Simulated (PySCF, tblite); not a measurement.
# C₃H₇I: NMR shieldings, spin-spin couplings, relativistic core levels

What do calculations give for the NMR shieldings, spin-spin couplings, relativistic core levels of C₃H₇I (`CC(C)I`)?

Programs: tblite 0.8.0 and PySCF 2.14.0, with routines of our own; each step states its level. All values are computed. Atoms count from 0.

## Step 1: The system as given

11 atoms, charge 0, multiplicity 1; geometry from: force field or distance geometry start.

## Step 2: Optimising the geometry with GFN2-xTB

What the job is given:

```
{"job": {"kind": "relax", "xc": "GFN2-xTB", "basis": "xTB"}, "charge": 0, "multiplicity": 1}
C     -1.235900    -0.002700    -0.015000
C      0.130800     0.590400     0.136500
C      1.099100    -0.607600     0.096200
I      0.514900     1.888600    -1.495800
H     -1.555700     0.240500    -1.053400
H     -1.906700     0.507100     0.725600
H     -1.249600    -1.099100     0.090600
H      0.275500     1.071100     1.131400
H      0.974400    -1.121200     1.075200
H      2.109700    -0.188100     0.031800
H      0.848900    -1.276200    -0.749100
```

Command:

```
OMP_NUM_THREADS=1 python heavy_run.py task.json out
```

One launch serves the whole session: the jobs run in the order shown.

Standard output:

```text
step      E/eV     max force
  0    -375.16463    2.068
  1    -375.31419    0.789
  2    -375.39192    0.587
  3    -375.43428    0.653
  4    -375.48075    0.731
  5    -375.51252    0.505
  6    -375.52629    0.238
  7    -375.53041    0.160
  8    -375.53333    0.206
  9    -375.53680    0.209
 10    -375.53965    0.143
 11    -375.54181    0.147
 12    -375.54405    0.150
 13    -375.54706    0.214
 14    -375.55018    0.180
 15    -375.55223    0.124
 16    -375.55353    0.102
 17    -375.55516    0.162
 18    -375.55778    0.224
 19    -375.56174    0.230
 20    -375.56682    0.241
 21    -375.57322    0.296
 22    -375.58115    0.298
 23    -375.59023    0.342
 24    -375.59890    0.304
 25    -375.60257    0.392
 26    -375.60770    0.400
 27    -375.61390    0.249
 28    -375.62374    0.161
 29    -375.63327    0.208
 30    -375.64066    0.210
 31    -375.64646    0.219
 32    -375.65045    0.223
 33    -375.65508    0.168
 34    -375.65959    0.163
 35    -375.66630    0.155
 36    -375.66916    0.185
 37    -375.67235    0.141
 38    -375.67402    0.085
 39    -375.67522    0.086
 40    -375.67588    0.077
 41    -375.67636    0.067
 42    -375.67671    0.061
 43    -375.67705    0.051
 44    -375.67739    0.051
 45    -375.67768    0.040
 46    -375.67789    0.041
 47    -375.67809    0.049
 48    -375.67840    0.063
 49    -375.67891    0.080
 50    -375.67954    0.080
 51    -375.68009    0.061
 52    -375.68054    0.054
 53    -375.68090    0.043
 54    -375.68116    0.044
 55    -375.68131    0.028
 56    -375.68139    0.018
 57    -375.68143    0.020
 58    -375.68148    0.018
 59    -375.68153    0.014
 60    -375.68155    0.013
 61    -375.68157    0.012
 62    -375.68159    0.012
 63    -375.68161    0.009
```

The steps of the relaxation: (not every step is listed)

```
step  energy from step 0 (eV)  largest force (eV/Å)
   0                   0.0000                2.0682
   1                  -0.1496                0.7895
   2                  -0.2273                0.5873
   3                  -0.2697                0.6529
   4                  -0.3161                0.7314
   5                  -0.3479                0.5052
   6                  -0.3617                0.2384
   7                  -0.3658                0.1597
   8                  -0.3687                0.2057
  13                  -0.3824                0.2144
  18                  -0.3931                0.2241
  23                  -0.4256                0.3417
  28                  -0.4591                0.1612
  33                  -0.4905                0.1677
  38                  -0.5094                0.0846
  43                  -0.5124                0.0511
  48                  -0.5138                0.0627
  53                  -0.5163                0.0426
  58                  -0.5169                0.0182
  59                  -0.5169                0.0145
  60                  -0.5169                0.0126
  61                  -0.5169                0.0124
  62                  -0.5170                0.0117
  63                  -0.5170                0.0090
```

Close pairs (by a distance rule), those that changed most:

```
  bond  before (Å)  after (Å)  change (Å)
 C1–I3       2.121      2.190      +0.070
 C0–H5       1.122      1.088      -0.034
 C1–C2       1.541      1.514      -0.026
 C0–H4       1.113      1.088      -0.025
 C1–H7       1.114      1.090      -0.024
 C2–H8       1.113      1.090      -0.022
C2–H10       1.106      1.089      -0.018
 C0–C1       1.498      1.514      +0.017
```

The final coordinates are the input of the step that follows.

## Step 3: Harmonic vibrations with GFN2-xTB

What the job is given:

```
{"job": {"kind": "ir", "xc": "GFN2-xTB", "basis": "xTB"}, "charge": 0, "multiplicity": 1}
C     -1.294423     0.017158     0.024510
C      0.130038     0.504730     0.185744
C      1.145994    -0.603641     0.004068
I      0.526330     2.101803    -1.259831
H     -1.444092    -0.426750    -0.957992
H     -2.007370     0.829411     0.149366
H     -1.502569    -0.740667     0.779830
H      0.259785     0.986968     1.155039
H      0.976699    -1.375106     0.755574
H      2.162575    -0.232451     0.118251
H      1.052457    -1.058783    -0.980523
```

Standard output:

```text
mode    cm-1     km/mol
  1     235.2      0.04
  2     246.6      0.23
  3     265.8      0.71
  4     278.1      2.11
  5     401.2      0.07
  6     522.6      2.73
  7     931.9      4.87
  8     951.0      1.12
  9     979.9      0.31
 10    1068.0      6.54
 11    1151.5      7.23
 12    1161.3     52.59
 13    1231.7     86.37
 14    1302.8      4.37
 15    1413.2     14.94
 16    1424.1     11.68
 17    1484.9      2.15
 18    1486.3      0.36
 19    1493.7      8.27
 20    1497.6      5.84
 21    2968.7     18.62
 22    3005.7      2.41
 23    3010.9     52.90
 24    3026.4      4.80
 25    3032.1     37.91
 26    3034.8     15.28
 27    3037.5     15.76
```

Which atoms move in the most intense modes:

```
cm⁻¹  km/mol                                atoms
1161    52.6            C1 30 %, C0 11 %, C2 10 %
1232    86.4                     H7 62 %, C1 13 %
1413    14.9  H4 15 %, H5 14 %, H6 14 %, H10 13 %
2969    18.6                              H7 91 %
3011    52.9                     H6 63 %, H8 28 %
3032    37.9                    H4 58 %, H10 26 %
3035    15.3                              H9 80 %
3038    15.8                     H5 79 %, H4 11 %
```

## Step 4: Geometry optimisation at PBE0-D3(BJ)/def2-SVP

What the job is given:

```
{"job": {"xc": "PBE0", "basis": "def2-SVP", "d3": "d3bj", "grid": 1, "maxiter": 30, "shake": 0.01, "kind": "geom"}, "charge": 0, "multiplicity": 1}
C     -1.274010    -0.008400     0.028690
C      0.124360     0.500200     0.183590
C      1.125790    -0.605960    -0.004580
I      0.559560     2.104060    -1.263360
H     -1.446900    -0.433430    -0.968540
H     -2.011280     0.834230     0.146980
H     -1.492990    -0.742670     0.780070
H      0.275240     0.992420     1.149990
H      0.974870    -1.369700     0.774920
H      2.159880    -0.234890     0.128270
H      1.043590    -1.061700    -0.971700
```

Standard output:

```text
step   0  E = -416.02348788  max force = 0.036833
step   1  E = -416.02618116  max force = 0.004878
step   2  E = -416.02626323  max force = 0.000813
step   3  E = -416.02626637  max force = 0.000162
optimisation converged
```

It took 22 s on 1 thread of Arm Neoverse V1, shared host; peak memory 0.43 GiB.

Along the way:

```
step  energy from step 0 (eV)  largest force component (eV/Å)
   0                   0.0000                          1.8940
   1                  -0.0733                          0.2508
   2                  -0.0755                          0.0418
   3                  -0.0756                          0.0083
```

Distances of close pairs at the start and the end, largest changes first:

```
  bond  before (Å)  after (Å)  change (Å)
 C0–H6       1.073      1.104      +0.030
C2–H10       1.072      1.100      +0.028
 C0–H5       1.126      1.099      -0.027
 C0–C1       1.496      1.512      +0.016
 C1–I3       2.204      2.191      -0.013
 C1–C2       1.504      1.512      +0.008
 C2–H9       1.107      1.099      -0.008
 C1–H7       1.095      1.099      +0.004
```

The end geometry stands in the next job.

```
                         at the end point                value
  point group (found at 0.08 Å tolerance)                   Cs
rotational constants (GHz, main isotopes)  8.041, 2.166, 1.803
                        dipole moment (D)                 2.18
```

## Step 5: NMR shieldings: PBE/pcJ-1 I:dyall-v2z, spin–orbit

What the job is given:

```
{"job": {"kind": "hnmr", "xc": "PBE", "basis": {"default": "pcJ-1", "I": "dyall-v2z"}, "rel": "so"}, "charge": 0, "multiplicity": 1}
C     -1.437364    -0.033025     0.115954
C     -0.005839     0.439949     0.233411
C      1.019449    -0.657472     0.056817
I      0.362384     2.029120    -1.229248
H     -1.628845    -0.489050    -0.867070
H     -2.155005     0.785686     0.263643
H     -1.627487    -0.798553     0.887869
H      0.151201     0.969038     1.183702
H      0.859132    -1.427919     0.830810
H      2.046961    -0.281283     0.156400
H      0.922385    -1.141044    -0.926735
```

Level: PBE/pcJ-1 I:dyall-v2z GIAO NMR shielding, X2C with spin-orbit coupling, screened-nuclear two-electron part, Gaussian nuclei, gas phase.

Standard output:

```text
spin-free SCF
coarse grid: 40872 points
cycle   1  E = -7233.6227768665  dE = -2.657e-01  |g| = 5.109e-01  |ddm| = 2.596e+00
cycle   2  E = -7233.5522955627  dE =  7.048e-02  |g| = 6.900e-01  |ddm| = 9.758e-01
cycle   3  E = -7233.6721689805  dE = -1.199e-01  |g| = 1.454e-01  |ddm| = 6.796e-01
cycle   4  E = -7233.6748097236  dE = -2.641e-03  |g| = 1.195e-01  |ddm| = 3.116e-01
cycle   5  E = -7233.6783411681  dE = -3.531e-03  |g| = 1.181e-02  |ddm| = 1.175e-01
cycle   6  E = -7233.6783761472  dE = -3.498e-05  |g| = 5.037e-03  |ddm| = 2.306e-02
cycle   7  E = -7233.6783798777  dE = -3.731e-06  |g| = 5.263e-04  |ddm| = 3.945e-03
final grid: 85272 points
cycle   8  E = -7233.6793958699  dE = -6.562e-06  |g| = 6.207e-03  |ddm| = 2.411e-03
cycle   9  E = -7233.6793943543  dE =  1.516e-06  |g| = 2.527e-03  |ddm| = 4.144e-03
cycle  10  E = -7233.6793902975  dE =  4.057e-06  |g| = 4.589e-03  |ddm| = 7.856e-03
cycle  11  E = -7233.6793962001  dE = -5.903e-06  |g| = 1.502e-04  |ddm| = 4.901e-03
cycle  12  E = -7233.6793962049  dE = -4.868e-09  |g| = 1.956e-05  |ddm| = 1.751e-04
converged SCF energy = -7233.6793962049
two-component SCF
cycle   1  E = -7232.7457006293  dE = -7.233e+03  |FDS-SDF| = 1.220e+02
cycle   2  E = -7234.9168961862  dE = -2.171e+00  |FDS-SDF| = 8.176e-02
cycle   3  E = -7234.9168819050  dE =  1.428e-05  |FDS-SDF| = 1.972e-02
cycle   4  E = -7234.9168202505  dE =  6.165e-05  |FDS-SDF| = 1.922e-02
cycle   5  E = -7234.9169013693  dE = -8.112e-05  |FDS-SDF| = 7.590e-03
cycle   6  E = -7234.9169142115  dE = -1.284e-05  |FDS-SDF| = 7.380e-04
cycle   7  E = -7234.9169142705  dE = -5.898e-08  |FDS-SDF| = 1.229e-04
cycle   8  E = -7234.9169142749  dE = -4.444e-09  |FDS-SDF| = 2.706e-05
converged, E = -7234.9169142749

Field gradients (au) and densities at the nuclei (bohr^-3)
atom        Vxx        Vyy        Vzz        centre      nuclear mean
  0 C     -0.0298    -0.0551     0.0850        126.042        126.040
  1 C     -0.1637    -0.2114     0.3751        126.123        126.121
  2 C     -0.0296    -0.0554     0.0850        126.042        126.040
  3 I     -5.4721    -5.5769    11.0490     246307.702     238487.658
  4 H     -0.1354    -0.1461     0.2814          0.479          0.479
  5 H     -0.1372    -0.1470     0.2842          0.480          0.480
  6 H     -0.1338    -0.1452     0.2790          0.477          0.477
  7 H     -0.1375    -0.1405     0.2780          0.485          0.485
  8 H     -0.1337    -0.1450     0.2787          0.477          0.477
  9 H     -0.1371    -0.1470     0.2841          0.480          0.480
 10 H     -0.1355    -0.1462     0.2817          0.479          0.479
without picture change
  3 I                           11.9810                    538529.006

Core orbital energies (eV)
atom   shell        mean    spread
  3 I  1s       -32914.526   0.000
  3 I  2s        -5084.609   0.000
  3 I  3s        -1025.459   0.000
  3 I  4s         -179.061   0.000
  3 I  5s          -16.987   0.000
  3 I  2p1/2     -4769.608   0.000
  3 I  2p3/2     -4472.650   0.040
  3 I  3p1/2      -895.536   0.000
  3 I  3p3/2      -839.464   0.104
  3 I  4p1/2      -133.746   0.000
  3 I  4p3/2      -122.807   0.258
  3 I  3d3/2      -610.816   0.096
  3 I  3d5/2      -599.181   0.125
  3 I  4d3/2       -50.058   0.292
  3 I  4d5/2       -48.340   0.391

Shielding tensors (ppm)
atom      isotropic    diamagn.    paramagn.     s11        s22        s33       span
  0 C       146.50      245.95      -99.45     120.35     139.26     179.90      59.55
  1 C       157.13      243.23      -86.10     133.48     160.52     177.39      43.91
  2 C       146.53      246.17      -99.65     120.26     139.37     179.95      59.69
  3 I      4578.52     5087.32     -508.80    3502.97    3935.17    6297.42    2794.45
  4 H        29.59       29.05        0.54      25.26      28.45      35.04       9.78
  5 H        29.33       29.02        0.32      23.60      28.18      36.22      12.62
  6 H        29.53       29.04        0.49      23.78      27.46      37.35      13.57
  7 H        26.83       29.89       -3.06      20.47      25.47      34.56      14.09
  8 H        29.53       29.24        0.29      23.78      27.46      37.35      13.57
  9 H        29.33       29.14        0.19      23.58      28.20      36.22      12.64
 10 H        29.59       29.23        0.36      25.29      28.44      35.04       9.75
```

Wall time 2 min (1 thread of Arm Neoverse V1, shared host); peak memory 1.1 GiB.

In short:

```
                       quantity       value
energy from spin-orbit coupling  -1.2375 Eh
```

Orbitals, density, ELF and potential are computed afterwards from the orbital file.

Frontier orbitals at PBE/dyall-v2z+pcJ-1, with the share of their density that lies nearest to each atom:

```
orbital  energy (eV)           lies on
   HOMO        -5.62           I3 89 %
   LUMO        -1.63  I3 49 %; C1 32 %
```

ELF in a plane through or near 5 of the atoms.

Ten even steps from '0' (0.00) to '9' (1.00):
```
0000000000000000000000000000
0000000000112222110000000000
0000000002456666542000000000
0000000136788888876310000000
0000000257886556887520000000
0000000147875335787410000000
0000000002455445542000000000
0000001000014664100011100000
0000699994235325324999950000
0000799998678138768999970000
0000589995258668525999850000
0000012368984114898631100000
0000000599997017999950000000
0000000699996006999960000000
0000000147871001687410000000
0000000000000000000000000000
0000000000000000000000000000
0000000000000000000000000000
0000000000000000000000000000
0000000000000000000000000000
```
The map spans 9.5 Å across and 10.1 Å up, centred on the molecule. Atoms in the plane (x, y in Å): C1 (0.0, 0.4), H5 (2.2, 0.2), H6 (1.3, -1.3), H8 (-1.3, -1.3), H9 (-2.2, 0.3).

On the surface of density 0.002 e/bohr³ the electrostatic potential runs from -0.62 V near I3 to 0.89 V near H7.

## Step 6: Spin-spin couplings: PBE/pcJ-1 I:dyall-v2z, spin–orbit

The job, as its differences from that of step 5:

```diff
@@ -1,2 +1,2 @@
-{"job": {"kind": "hnmr", "xc": "PBE", "basis": {"default": "pcJ-1", "I": "dyall-v2z"}, "rel": "so"}, "charge": 0, "multiplicity": 1}
+{"job": {"kind": "hj", "xc": "PBE", "basis": {"default": "pcJ-1", "I": "dyall-v2z"}, "rel": "so", "atoms": [3]}, "charge": 0, "multiplicity": 1}
 C     -1.437364    -0.033025     0.115954
```

Method: PBE/pcJ-1 I:dyall-v2z indirect spin-spin coupling, X2C with spin-orbit coupling, screened-nuclear two-electron part, Gaussian nuclei, gas phase.

Standard output:

```text
spin-free SCF
coarse grid: 40872 points
cycle   1  E = -7233.6227768665  dE = -2.657e-01  |g| = 5.109e-01  |ddm| = 2.596e+00
cycle   2  E = -7233.5522955627  dE =  7.048e-02  |g| = 6.900e-01  |ddm| = 9.758e-01
cycle   3  E = -7233.6721689805  dE = -1.199e-01  |g| = 1.454e-01  |ddm| = 6.796e-01
cycle   4  E = -7233.6748097236  dE = -2.641e-03  |g| = 1.195e-01  |ddm| = 3.116e-01
cycle   5  E = -7233.6783411681  dE = -3.531e-03  |g| = 1.181e-02  |ddm| = 1.175e-01
cycle   6  E = -7233.6783761472  dE = -3.498e-05  |g| = 5.037e-03  |ddm| = 2.306e-02
cycle   7  E = -7233.6783798777  dE = -3.731e-06  |g| = 5.263e-04  |ddm| = 3.945e-03
final grid: 85272 points
cycle   8  E = -7233.6793958699  dE = -6.562e-06  |g| = 6.207e-03  |ddm| = 2.411e-03
cycle   9  E = -7233.6793943543  dE =  1.516e-06  |g| = 2.527e-03  |ddm| = 4.144e-03
cycle  10  E = -7233.6793902975  dE =  4.057e-06  |g| = 4.589e-03  |ddm| = 7.856e-03
cycle  11  E = -7233.6793962001  dE = -5.903e-06  |g| = 1.502e-04  |ddm| = 4.901e-03
cycle  12  E = -7233.6793962049  dE = -4.868e-09  |g| = 1.956e-05  |ddm| = 1.751e-04
converged SCF energy = -7233.6793962049
two-component SCF
cycle   1  E = -7232.7457006293  dE = -7.233e+03  |FDS-SDF| = 1.220e+02
cycle   2  E = -7234.9168961862  dE = -2.171e+00  |FDS-SDF| = 8.176e-02
cycle   3  E = -7234.9168819050  dE =  1.428e-05  |FDS-SDF| = 1.972e-02
cycle   4  E = -7234.9168202505  dE =  6.165e-05  |FDS-SDF| = 1.922e-02
cycle   5  E = -7234.9169013693  dE = -8.112e-05  |FDS-SDF| = 7.590e-03
cycle   6  E = -7234.9169142115  dE = -1.284e-05  |FDS-SDF| = 7.380e-04
cycle   7  E = -7234.9169142705  dE = -5.898e-08  |FDS-SDF| = 1.229e-04
cycle   8  E = -7234.9169142749  dE = -4.444e-09  |FDS-SDF| = 2.706e-05
converged, E = -7234.9169142749

Indirect spin-spin couplings
  i        j     bonds      J/Hz   K/1e19 T2/J   anisotropy/Hz
  3 127I    0  13C    2        2.43        4.00        38.6
  3 127I    1  13C    1      -57.69      -94.79        29.1
  3 127I    2  13C    2        2.43        4.00        38.7
  3 127I    4   1H    3        7.91        3.27        13.2
  3 127I    5   1H    3        4.61        1.91        13.5
  3 127I    6   1H    3       29.00       11.98        67.3
  3 127I    7   1H    2       27.29       11.28        14.8
  3 127I    8   1H    3       28.96       11.97        67.3
  3 127I    9   1H    3        4.73        1.96        13.6
  3 127I   10   1H    3        7.78        3.21        13.1
```

Run time: 55 s. Hardware: 1 thread of Arm Neoverse V1, shared host; peak memory 0.93 GiB.

In short:

```
                       quantity       value
energy from spin-orbit coupling  -1.2375 Eh
```

[end of part 1 of 3]
